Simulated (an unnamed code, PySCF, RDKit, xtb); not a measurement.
# GaNH6O3: ranking a sample of isomers

Which of a sample of isomers of GaNH6O3 is the most stable in the gas at 298.15 K, and what are its properties? The sample is small against all isomers, and the most stable one of this formula need not be in it. One structure proposed beforehand is put among the starts (marked given), to see whether the search confirms or beats it.

The funnel: GFN2-xTB relaxations, single points with a density functional, relaxations at PBE0-D4/def2-SVP, harmonic vibrations (at GFN2-xTB), and a last energy at a higher level. All values are calculated.

1 further run of the same task is left out (set aside as unsound or not needed).

## 1. Drawing up candidates

Isomers were drawn by moving bonds and hydrogen atoms under normal valences; this is a sample, not all of them. O–O, O–halogen and N–halogen bonds and N–N–N chains are not drawn. That gives 7 candidates.

```tsv
label	SMILES	spin
c166	[NH3+][O][GaH-]([OH])[OH]	singlet
c235	O[NH2+][GaH-]([OH])[OH]	singlet
c319	[OH][GaH2-][NH+](O)O	singlet
c340	[NH3+][Ga-]([OH])([OH])[OH]	singlet
c379	O[N+](O)(O)[GaH3-]	singlet
c383	O[NH+](O)[O][GaH3-]	singlet
c746	O[NH2+][O][GaH2-][OH]	singlet
```

Candidates are built by distance geometry, with a force field where one applies, in up to four conformers (letters a to d).

## 2. Search with GFN2-xTB

All 18 starts are relaxed the same way. One of them, c746d (drawn by moving bonds, embedded by distance geometry and UFF), in full:

start.xyz reads:

```xyz
11
c746d
Ga    -0.567384    -0.295645    -1.107695
N      0.989141     1.049587     0.594292
O      1.985590     1.054399     1.565940
O      0.792393    -0.221549     0.173160
O     -0.860260    -2.001965    -1.574470
H      1.552888     0.682422     2.323185
H      0.159526     1.486305     0.977148
H      1.372307     1.591528    -0.211745
H     -1.922863     0.357999    -0.489933
H     -0.104306     0.600598    -2.317241
H     -0.009452    -2.277141    -2.011402
```

Run with:

```console
$ xtb start.xyz --gfn 2 --opt
```

The log of the run, shortened:

```text
* xtb version 6.7.1
[...]
          :  # basis functions                  32          :
[...]
          :  # electrons                        32          :
[...]
          :  Hamiltonian                  GFN2-xTB          :
[...]
          :  net charge                          0          :
          :  unpaired electrons                  0          :
[...]
   *** convergence criteria satisfied after 11 iterations ***
[...]
   *** GEOMETRY OPTIMIZATION CONVERGED AFTER 57 ITERATIONS ***
[...]
   *** convergence criteria satisfied after 3 iterations ***
[...]
         ::                     SUMMARY                     ::
         :::::::::::::::::::::::::::::::::::::::::::::::::::::
         :: total energy             -19.316553001652 Eh    ::
         :: gradient norm              0.000490702728 Eh/a0 ::
         :: HOMO-LUMO gap              6.720137178902 eV    ::
         ::.................................................::
         :: SCC energy               -19.395391474753 Eh    ::
         :: -> isotropic ES            0.106742131965 Eh    ::
         :: -> anisotropic ES          0.000168561053 Eh    ::
         :: -> anisotropic XC         -0.005787806645 Eh    ::
         :: -> dispersion             -0.006006059684 Eh    ::
         :: repulsion energy           0.078838473101 Eh    ::
         :: add. restraining           0.000000000000 Eh    ::
         :: total charge              -0.000000000000 e     ::
         :::::::::::::::::::::::::::::::::::::::::::::::::::::
[...]
        16        2.0000           -0.4052067             -11.0262 (HOMO)
        17                         -0.1582462              -4.3061 (LUMO)
[...]
     #   Z          covCN         q      C6AA      α(0)
     1  31          3.455     0.055   217.362    33.063
     2   7          3.737     0.341    15.949     5.931
     3   8          1.714    -0.383    20.499     6.113
     4   8          1.629    -0.394    20.755     6.149
     5   8          1.561    -0.525    23.492     6.540
     6   1          0.798     0.390     0.504     1.116
     7   1          0.859     0.192     1.149     1.679
     8   1          0.859     0.191     1.154     1.683
     9   1          0.890    -0.136     7.029     4.149
    10   1          0.911    -0.031     3.667     2.995
    11   1          0.806     0.300     0.721     1.334
[...]
     #   Z sym  total        # sym  WBO       # sym  WBO       # sym  WBO
 ---------------------------------------------------------------------------
     1  31      3.422 --     5      1.104    10      0.802     9      0.753
                             4      0.652
     2   7      3.865 --     4      1.047     3      0.984     8      0.924
                             7      0.858
     3   8      1.893 --     2      0.984     6      0.760
     4   8      1.901 --     2      1.047     1      0.652
     5   8      2.178 --     1      1.104    11      0.873
     6   1      0.848 --     3      0.760
     7   1      0.963 --     2      0.858
     8   1      0.964 --     2      0.924
     9   1      0.982 --     1      0.753    10      0.106
    10   1      0.999 --     1      0.802     9      0.106
    11   1      0.910 --     5      0.873
[...]
molecular dipole:
                 x           y           z       tot (Debye)
 q only:        0.124       0.305       1.464
   full:        0.013       0.297       1.404       3.648
molecular quadrupole (traceless):
[...]
          | TOTAL ENERGY              -19.316553001652 Eh   |
          | GRADIENT NORM               0.000490702728 Eh/α |
          | HOMO-LUMO GAP               6.720137178902 eV   |
           -------------------------------------------------
[...]
```

## 3. What the search left

18 of the 18 relaxations converged; 6 ended on a minimum already found. 12 distinct structures remain:

```tsv
label	start	SMILES after	spin	energy (kcal/mol)	note
c340a	given	[NH3+][Ga-]([OH])([OH])[OH]	singlet	0.0	
c235b	drawn	O[NH2+][GaH-]([OH])[OH]	singlet	48.2	
c166b	drawn	[NH3+][O][GaH-]([OH])[OH]	singlet	57.7	
c235a	drawn	O[NH2+][GaH-]([OH])[OH]	singlet	58.6	
c319a	drawn	[OH][GaH2].[OH][NH][OH] ‡	singlet	97.7	loosely bound
c319b	drawn	[OH][GaH2-][NH+](O)O	singlet	98.1	
c319c	drawn	[OH][GaH2-][NH+](O)O	singlet	100.5	
c746d	drawn	O[NH2+][O][GaH2-][OH]	singlet	103.4	
c746c	drawn	O[NH2+][O][GaH2-][OH]	singlet	104.0	
c379a	drawn	O[N+](O)(O)[GaH3-]	singlet	143.3	
c383b	drawn	O[NH+](O)[O][GaH3-]	singlet	148.6	
c383d	drawn	O[NH+](O)[O][GaH3-]	singlet	152.9
```

‡ marks the bonded skeleton alone, with all bonds drawn single: no Lewis structure was assigned that passes a check against the bond lengths.

## 4. Screening with a density functional

A choice of the minima (the low ones first, few conformers of a pattern, up to a cap) and the lowest that fell apart get a single point at r2SCAN-D4/def2-SVP on the tight-binding geometry, and one at HF/STO-3G for comparison. The lowest singlets are also tried as triplets at the same geometry (label ending in t). The first, c340a:

input.yaml reads:

```yaml
crystal:
  periodic: [false, false, false]
  atoms:
    - {symbol: Ga, position_ang: [0.522699, -0.223763, -0.169961]}
    - {symbol: N, position_ang: [-1.270682, 0.568048, 0.655327]}
    - {symbol: O, position_ang: [1.231940, -0.214336, 1.429793]}
    - {symbol: O, position_ang: [0.993848, 1.064099, -1.271051]}
    - {symbol: O, position_ang: [0.005969, -1.778289, -0.807932]}
    - {symbol: H, position_ang: [-0.961023, 1.419549, 1.116548]}
    - {symbol: H, position_ang: [-1.542360, -0.100661, 1.371071]}
    - {symbol: H, position_ang: [-2.067157, 0.774103, 0.060056]}
    - {symbol: H, position_ang: [2.113737, -0.537146, 1.590521]}
    - {symbol: H, position_ang: [1.049870, 0.946553, -2.214396]}
    - {symbol: H, position_ang: [-0.011542, -1.975258, -1.739375]}
basis:
  gaussian: {orbitals: def2-SVP}
hamiltonian: {xc: {name: r2SCAN}, dispersion: d4}
scf: {lower_state_search: off}
output: {orbitals: {seedname: orbitals}}
```

Run with:

```console
$ dft run input.yaml --threads 2 --pin off --max-ram 5220MiB --events-out events.jsonl --progress --plain --runs-dir runs
```

The log of the run, shortened:

```text
Warning: RAYON_NUM_THREADS=2 ignored (pool sized by the plan → 2); use --threads N
Functional definition: r2SCAN
  name "r2SCAN"
[...]
1304 factors; their error is unknown
[...]
mean field -60093.18082695 eV, -2208.3836627694 hartree, gradient 2.8e-6 eV, S^2 0.000000; 0 other end points of the search recorded, 0 dependent functions left out
reference -60093.18083981 eV, -2208.3836632422 hartree; 34, 34 occupied and 84, 84 virtual orbitals, 1304 factors
Total energy: -60093.23308916 eV, -2208.3855833703 hartree
Checks for a lower state left out: stability, starts, cluster_reference, orbital_swaps, neighbouring_geometries, increment
```

Run time: 2.8 s. Hardware: 2 threads of Arm Neoverse V2, shared host; peak memory 0.15 GiB.

Relative energies in kcal/mol, each column from its lowest structure that stays in one piece:

```tsv
label	SMILES	spin	GFN2-xTB	HF/STO-3G	r2SCAN-D4/def2-SVP
c340a	[NH3+][Ga-]([OH])([OH])[OH]	singlet	0.0	0.0	0.0
c166b	[NH3+][O][GaH-]([OH])[OH]	singlet	57.7	58.6	64.2
c235b	O[NH2+][GaH-]([OH])[OH]	singlet	48.2	42.6	69.6
c235a	O[NH2+][GaH-]([OH])[OH]	singlet	58.6	54.4	78.8
c340at	[NH3+][Ga-]([OH])([OH])[OH]	triplet	–	–	141.1
c166bt	[NH3+][O][GaH-]([OH])[OH]	triplet	–	–	207.9
c235bt	O[NH2+][GaH-]([OH])[OH]	triplet	–	–	217.7
```

## 5. Third filter: density-functional geometries

3 candidates are relaxed at PBE0-D4/def2-SVP (chosen among the lowest in one piece). The first, c340a:

input.yaml reads:

```yaml
crystal:
  periodic: [false, false, false]
  atoms:
    - symbol: Ga
      position_ang: [0.522699, -0.223763, -0.169961]
    - symbol: N
      position_ang: [-1.270682, 0.568048, 0.655327]
    - symbol: O
      position_ang: [1.231940, -0.214336, 1.429793]
    - symbol: O
      position_ang: [0.993848, 1.064099, -1.271051]
    - symbol: O
      position_ang: [0.005969, -1.778289, -0.807932]
    - symbol: H
      position_ang: [-0.961023, 1.419549, 1.116548]
    - symbol: H
      position_ang: [-1.542360, -0.100661, 1.371071]
    - symbol: H
      position_ang: [-2.067157, 0.774103, 0.060056]
    - symbol: H
      position_ang: [2.113737, -0.537146, 1.590521]
    - symbol: H
      position_ang: [1.049870, 0.946553, -2.214396]
    - symbol: H
      position_ang: [-0.011542, -1.975258, -1.739375]
basis:
  gaussian:
    orbitals: def2-SVP
hamiltonian:
  xc: {name: PBE0}
  dispersion: d4
magnetization:
  spin_polarized: false
scf:
  lower_state_search: off
relax:
  f_tol: 0.006
```

Run with:

```console
$ dft run input.yaml --threads 2 --pin off --max-ram 5220MiB --events-out events.jsonl --progress --plain --runs-dir runs
```

The log of the run, shortened:

```text
Warning: RAYON_NUM_THREADS=2 ignored (pool sized by the plan → 2); use --threads N
[...]
Functional definition: PBE0
  name "PBE0"
[...]
1238 factors; integrals over basis functions are off by at most 2.8e-4 eV
[...]
mean field -60082.07606069 eV, -2207.9755701364 hartree, gradient 7.2e-6 eV, S^2 0.000000; 0 other end points of the search recorded, 0 dependent functions left out
[...]
reference -60082.07609142 eV, -2207.9755712659 hartree; 34, 34 occupied and 84, 84 virtual orbitals, 1238 factors
relax step   1: F+E_penalty+E_count = -60082.25533882 eV  Δ(F+E_penalty+E_count) = +0.000e0 eV  max|allowed force component| = 1.343e0 eV/Å  Δτ_max = 0.0000 Å  (15 SCF iters, accepted)
[...]
relax step   7: F+E_penalty+E_count = -60082.39967058 eV  Δ(F+E_penalty+E_count) = +1.430e-2 eV  max|allowed force component| = 7.950e-1 eV/Å  Δτ_max = 0.1463 Å  (19 SCF iters, rejected (line search))
[...]
Atom 2 at     1.632964     0.133994     1.100763 Å, force     0.000029     0.000165     0.000076 eV/Å
Atom 3 at     0.509427     0.858967    -1.691364 Å, force    -0.000084    -0.000207    -0.000251 eV/Å
Atom 4 at    -0.084195    -1.917185    -0.456469 Å, force    -0.000269     0.000042    -0.000145 eV/Å
Atom 5 at    -1.031022     0.910684     1.583208 Å, force     0.000021    -0.000128    -0.000160 eV/Å
Atom 6 at    -1.956843    -0.178660     0.732299 Å, force     0.000300     0.000047    -0.000090 eV/Å
Atom 7 at    -1.623817     1.316335     0.082585 Å, force    -0.000124    -0.000053     0.000186 eV/Å
Atom 8 at     2.094924    -0.655962     1.396085 Å, force     0.000062    -0.000035     0.000118 eV/Å
Atom 9 at     1.342755     1.331496    -1.774442 Å, force     0.000283     0.000477     0.000056 eV/Å
Atom 10 at    -0.026621    -2.204582    -1.372304 Å, force    -0.000087    -0.000222     0.000202 eV/Å
Dipole moment:    -0.557769     0.248047     0.286843 e Å
Checks for a lower state left out: stability, starts, cluster_reference, orbital_swaps, neighbouring_geometries, increment
```

Wall time 72 s (2 threads of Arm Neoverse V2, shared host); peak memory 0.26 GiB.

Energy change by step (eV): 0.0000, -0.0859, -0.1313, -0.1253, -0.1490, -0.1586, -0.1443, -0.1658, -0.1737, -0.1809, -0.2304, -0.2642, -0.2501, -0.2721, -0.2807, -0.2845, -0.2820, -0.2864, -0.2840, -0.2868, -0.2872, -0.2872, -0.2872, -0.2872.

After the run. Bond lengths: Ga1–N2 2.078 Å, Ga1–O3 1.808 Å, Ga1–O4 1.808 Å, Ga1–O5 1.808 Å, N2–H6 1.020 Å, N2–H7 1.020 Å, N2–H8 1.020 Å, O3–H9 0.962 Å, O4–H10 0.962 Å, O5–H11 0.962 Å. Some angles: N2–Ga1–O3 98.7°, N2–Ga1–O4 98.5°, N2–Ga1–O5 98.7°, O3–Ga1–O4 117.8°, O3–Ga1–O5 117.8°, O4–Ga1–O5 117.8°, Ga1–N2–H6 109.6°, Ga1–N2–H7 109.7°, Ga1–N2–H8 109.6°, Ga1–O3–H9 112.5°.

## 6. After refinement

```tsv
label	spin	r2SCAN-D4/def2-SVP (kcal/mol)	PBE0-D4/def2-SVP, relaxed (kcal/mol)	time
c340a	singlet	0.0	0.0	72 s
c235b	singlet	69.6	58.1	58 s
c166b	singlet	64.2	66.0	37 s
```

c340a: Bond lengths: Ga1–N2 2.078 Å, Ga1–O3 1.808 Å, Ga1–O4 1.808 Å, Ga1–O5 1.808 Å, N2–H6 1.020 Å, N2–H7 1.020 Å, N2–H8 1.020 Å, O3–H9 0.962 Å, O4–H10 0.962 Å, O5–H11 0.962 Å. Some angles: N2–Ga1–O3 98.7°, N2–Ga1–O4 98.5°, N2–Ga1–O5 98.7°, O3–Ga1–O4 117.8°, O3–Ga1–O5 117.8°, O4–Ga1–O5 117.8°, Ga1–N2–H6 109.6°, Ga1–N2–H7 109.7°, Ga1–N2–H8 109.6°, Ga1–O3–H9 112.5°.

c235b: Bond lengths: Ga1–N2 2.107 Å, N2–O3 1.389 Å, Ga1–O4 1.848 Å, Ga1–O5 1.810 Å, O3–H6 1.003 Å, N2–H7 1.023 Å, N2–H8 1.026 Å, Ga1–H9 1.561 Å, O4–H10 0.963 Å, O5–H11 0.961 Å. Some angles: Ga1–N2–O3 109.6°, N2–Ga1–O4 87.8°, N2–Ga1–O5 95.5°, O4–Ga1–O5 111.0°, Ga1–N2–H7 116.2°, Ga1–N2–H8 106.4°, O3–N2–H7 108.1°, O3–N2–H8 109.0°, N2–Ga1–H9 110.6°, O4–Ga1–H9 118.4°.

c166b: Bond lengths: Ga1–O3 1.962 Å, N2–O3 1.380 Å, Ga1–O4 1.853 Å, Ga1–O5 1.853 Å, N2–H6 1.023 Å, N2–H7 1.052 Å, N2–H8 1.053 Å, Ga1–H9 1.556 Å, O4–H10 0.961 Å, O5–H11 0.961 Å. Some angles: Ga1–O3–N2 97.3°, O3–Ga1–O4 92.0°, O3–Ga1–O5 92.0°, O4–Ga1–O5 98.2°, O3–Ga1–H9 116.0°, O4–Ga1–H9 124.9°, O5–Ga1–H9 124.9°, O3–N2–H6 111.2°, O3–N2–H7 106.9°, O3–N2–H8 106.9°.

## 7. Harmonic analysis of the finalists

The lowest few in one piece go on as finalists. In this search the thermal terms come from GFN2-xTB at its own nearest minimum. The first, c340a:

start.xyz reads:

```xyz
11
c340a
Ga     0.462136    -0.208539    -0.233212
N     -1.254407     0.556354     0.653452
O      1.632964     0.133994     1.100763
O      0.509427     0.858967    -1.691364
O     -0.084195    -1.917185    -0.456469
H     -1.031022     0.910684     1.583208
H     -1.956843    -0.178660     0.732299
H     -1.623817     1.316335     0.082585
H      2.094924    -0.655962     1.396085
H      1.342755     1.331496    -1.774442
H     -0.026621    -2.204582    -1.372304
```

Run with:

```console
$ xtb start.xyz --gfn 2 --ohess tight
```

The log of the run, shortened:

```text
* xtb version 6.7.1
[...]
          :  # basis functions                  32          :
[...]
          :  # electrons                        32          :
[...]
          :  Hamiltonian                  GFN2-xTB          :
[...]
          :  net charge                          0          :
          :  unpaired electrons                  0          :
[...]
   *** convergence criteria satisfied after 11 iterations ***
[...]
   *** GEOMETRY OPTIMIZATION CONVERGED AFTER 27 ITERATIONS ***
[...]
   *** convergence criteria satisfied after 3 iterations ***
[...]
         ::                     SUMMARY                     ::
         :::::::::::::::::::::::::::::::::::::::::::::::::::::
         :: total energy             -19.484588770264 Eh    ::
         :: gradient norm              0.000238412073 Eh/a0 ::
         :: HOMO-LUMO gap              6.416301336653 eV    ::
         ::.................................................::
         :: SCC energy               -19.605960794753 Eh    ::
         :: -> isotropic ES            0.125189491459 Eh    ::
         :: -> anisotropic ES         -0.002759610502 Eh    ::
         :: -> anisotropic XC          0.001814924731 Eh    ::
         :: -> dispersion             -0.005136903981 Eh    ::
         :: repulsion energy           0.121372024489 Eh    ::
         :: add. restraining           0.000000000000 Eh    ::
         :: total charge               0.000000000000 e     ::
         :::::::::::::::::::::::::::::::::::::::::::::::::::::
[...]
        16        2.0000           -0.4295135             -11.6877 (HOMO)
        17                         -0.1937187              -5.2714 (LUMO)
[...]
molecular dipole:
                 x           y           z       tot (Debye)
 q only:       -1.303       0.580       0.673
   full:       -1.454       0.648       0.751       4.474
molecular quadrupole (traceless):
[...]
          | TOTAL ENERGY              -19.484588770264 Eh   |
          | TOTAL ENTHALPY            -19.401354012754 Eh   |
          | TOTAL FREE ENERGY         -19.445963178685 Eh   |
          | GRADIENT NORM               0.000238405572 Eh/α |
[...]
```

## 8. Zero-point energy and free-energy terms

As xtb prints them, at 298.15 K, with its own treatment of low modes:

```tsv
label	SMILES	spin	lowest mode (cm⁻¹)	zero-point (kcal/mol)	G − E (kcal/mol)
c340a	[NH3+][Ga-]([OH])([OH])[OH]	singlet	99	45.2	24.2
c235b	O[NH2+][GaH-]([OH])[OH]	singlet	45	43.7	22.5
c166b	[NH3+][O][GaH-]([OH])[OH]	singlet	123	44.5	24.2
```

## 9. The final energy

Each finalist gets a single point at CCSD(T)/def2-SVP + MP2/def2-TZVPP - MP2/def2-SVP.

c340a, CCSD(T)/def2-SVP:

input.yaml reads:

```yaml
basis:
  gaussian: {orbitals: def2-SVP}
crystal:
  periodic: [false, false, false]
  atoms:
    - {symbol: Ga, position_ang: [0.462136, -0.208539, -0.233212]}
    - {symbol: N, position_ang: [-1.254407, 0.556354, 0.653452]}
    - {symbol: O, position_ang: [1.632964, 0.133994, 1.100763]}
    - {symbol: O, position_ang: [0.509427, 0.858967, -1.691364]}
    - {symbol: O, position_ang: [-0.084195, -1.917185, -0.456469]}
    - {symbol: H, position_ang: [-1.031022, 0.910684, 1.583208]}
    - {symbol: H, position_ang: [-1.956843, -0.178660, 0.732299]}
    - {symbol: H, position_ang: [-1.623817, 1.316335, 0.082585]}
    - {symbol: H, position_ang: [2.094924, -0.655962, 1.396085]}
    - {symbol: H, position_ang: [1.342755, 1.331496, -1.774442]}
    - {symbol: H, position_ang: [-0.026621, -2.204582, -1.372304]}
correlation: {method: ccsd_t, frozen_orbitals: {H: 0, "N": 1, O: 1, Ga: 9}}
```

Run with:

```console
$ dft run input.yaml --threads 2 --pin off --max-ram 5220MiB --events-out events.jsonl --progress --plain --runs-dir runs
```

The log of the run, shortened:

```text
Warning: RAYON_NUM_THREADS=2 ignored (pool sized by the plan → 2); use --threads N
Functional definition: HF
  name "HF"
[...]
1162 factors; integrals over basis functions are off by at most 1.1e-3 eV
[...]
mean field -60012.95991805 eV, -2205.4355987432 hartree, gradient 1.6e-6 eV, S^2 0.000000; 0 other end points of the search recorded, 0 dependent functions left out
13 core orbitals not correlated: weight in the atoms' cores, before any rotation towards them, 1.000 or more for the frozen orbitals, at most 0.000 for the correlated occupied ones
reference -60012.95991805 eV, -2205.4355987432 hartree; 21, 21 occupied and 84, 84 virtual orbitals, 1162 factors
second order -26.41835792 eV of doubles, -0.00000000 eV of singles
cycle   1  -26.04498281 eV  change    3.7e-1 eV  update   1.2e-1
[...]
cycle   9  -26.83708302 eV  change    1.0e-5 eV  update   2.0e-5
perturbative correction -0.63132810 eV, -0.0232008799 hartree
Total energy: -60040.42832917 eV, -2206.4450442332 hartree
```

It took 27 s on 2 threads of Arm Neoverse V2, shared host; peak memory 0.69 GiB.

## 10. c340a at MP2/def2-TZVPP

Changes to input.yaml since step 9:

```diff
@@ -1,3 +1 @@
-basis:
-  gaussian: {orbitals: def2-SVP}
 crystal:
@@ -16,2 +14,9 @@
     - {symbol: H, position_ang: [-0.026621, -2.204582, -1.372304]}
-correlation: {method: ccsd_t, frozen_orbitals: {H: 0, "N": 1, O: 1, Ga: 9}}
+basis:
+  gaussian:
+    orbitals: def2-TZVPP
+magnetization:
+  spin_polarized: false
+correlation:
+  method: mp2
+  frozen_orbitals: {H: 0, "N": 1, O: 1, Ga: 9}
```

Run with:

```console
$ dft run input.yaml --threads 2 --pin off --max-ram 5220MiB --events-out events.jsonl --progress --plain --runs-dir runs
```

The log of the run:

```text
Warning: RAYON_NUM_THREADS=2 ignored (pool sized by the plan → 2); use --threads N
[... 2 set-up lines as earlier in the session ...]
  exchange = exact_x
  correlation = 0
1579 factors; integrals over basis functions are off by at most 8.3e-4 eV
mean field evaluation 1: about -60021.8738 eV, gradient 6.6e1 eV
mean field evaluation 2: about -60022.0217 eV, gradient 6.6e1 eV
mean field evaluation 4: about -60029.4877 eV, gradient 4.1e0 eV
mean field evaluation 8: about -60029.5574 eV, gradient 5.1e-1 eV
mean field -60029.55797839 eV, -2206.0455662099 hartree, gradient 2.0e-6 eV, S^2 0.000000; 0 other end points of the search recorded, 0 dependent functions left out
13 core orbitals not correlated: weight in the atoms' cores, before any rotation towards them, 1.000 or more for the frozen orbitals, at most 0.000 for the correlated occupied ones
reference -60029.55797839 eV, -2206.0455662099 hartree; 21, 21 occupied and 222, 222 virtual orbitals, 1579 factors
second order -32.54397485 eV of doubles, -0.00000000 eV of singles
Total energy: -60062.10195324 eV, -2207.2415352266 hartree
```

Wall time 8.7 s (2 threads of Arm Neoverse V2, shared host); peak memory 0.65 GiB.

(Part 1 of 2 ends here.)
